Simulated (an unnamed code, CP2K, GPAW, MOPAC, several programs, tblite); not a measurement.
## Many methods on one cell: CuTlO2 (ordering on zincblende)

CuTlO2 as one 4-atom ordering (R3m) on the zincblende lattice, relaxed with r2SCAN in the unnamed code, was computed with several methods. The symmetry is R3m (No. 160, trigonal); a = 3.441 Å, c = 16.994 Å in the conventional setting, 14.52 Å³ an atom. Cu is surrounded by 4 O at 2.02–2.07 Å; Tl is surrounded by 4 O at 2.23–2.25 Å; O is surrounded by 3 Cu at 2.02 Å and 1 Tl at 2.25 Å; O is surrounded by 1 Cu at 2.07 Å and 3 Tl at 2.23 Å. Simulation only: spin-unpolarised, and no claim that this is the phase found in nature.

```yaml
crystal:
  lattice:
    - [1.72049, 0.99333, 5.66452]
    - [-1.72049, 0.99333, 5.66452]
    - [0.00000, -1.98665, 5.66452]
  atoms:
    - { symbol: Cu, position: [0.00799, 0.00799, 0.00799] }
    - { symbol: Tl, position: [0.49392, 0.49392, 0.49392] }
    - { symbol: O, position: [0.36181, 0.36181, 0.36181] }
    - { symbol: O, position: [0.88628, 0.88628, 0.88628] }
```

Gaps and times are for a single point on this cell; volume and bulk modulus come from each method's own relaxation or energy curve at fixed shape, which is too stiff where a cell has free coordinates or axes. Times are rough, from shared hosts (Intel Xeon 6975P-C), and each method has its own mesh and cell size. A double dagger marks a value from a curve with shape and coordinates held. A star marks a curve whose lowest point is an end point. PM7 (MOPAC), GFN1-xTB (tblite), GFN2-xTB (tblite) treat a cluster of cells at its zone centre, which samples few k points: where these miss a band edge, the gap comes out too large for that reason alone. Gaps from k meshes are read at a limited set of points (mesh, symmetry points, PBE's band edges), so each method's own least gap may be somewhat smaller. xTB and the PM methods were fitted mostly to molecules, and can miss a solid's gap by electronvolts. Minimal bases can be far off for gaps. d marks a direct gap, i an indirect one (no mark: not told apart), a dash a value that wasn't computed or didn't pass its checks.

| method | kind | gap (eV) | own volume (Å³/atom) | bulk modulus (GPa) | atoms computed | processor time |
| --- | --- | --- | --- | --- | --- | --- |
| light PBE (260 eV and a coarse mesh) | light plane-wave | overlap 0.45 | – | – | 4 | 1.2 s |
| PBE | semilocal | overlap 0.44 | 15.17 | 96‡ | 4 | 5.6 s |
| GFN1-xTB (tblite) | tight binding | 0 | 16.04*‡ | 64*‡ | 108 | – |
| r2SCAN | semilocal | overlap 0.43 | 14.52 | 115‡ | 4 | 14 s |
| PBE/single zeta (GPAW) | small basis | overlap 0.55 | – | – | 4 | – |
| GFN2-xTB (tblite) | tight binding | 0 | – | – | 108 | – |
| PBE/SZV (CP2K) | small basis | overlap 0.44 | – | – | 4 | – |
| PBE/DZVP (CP2K) | small basis | overlap 0.47 | 15.50‡ | 94‡ | 4 | – |
| PM7 (MOPAC) | semi-empirical | 4.02 | – | – | 108 | – |

Volumes against r2SCAN's: PBE +4.5 %.

With PBE and r2SCAN the bands overlap or touch, or nearly. Semilocal functionals can close a real gap, so this doesn't show a metal; small gaps of other methods may in turn close between the points read or with spin-orbit coupling, and the solid may be a semimetal.

Spin-orbit coupling is left out; in compounds of Pb, Bi, Tl or Hg it can lower a gap by up to about 1 eV, split its edges or invert the bands.
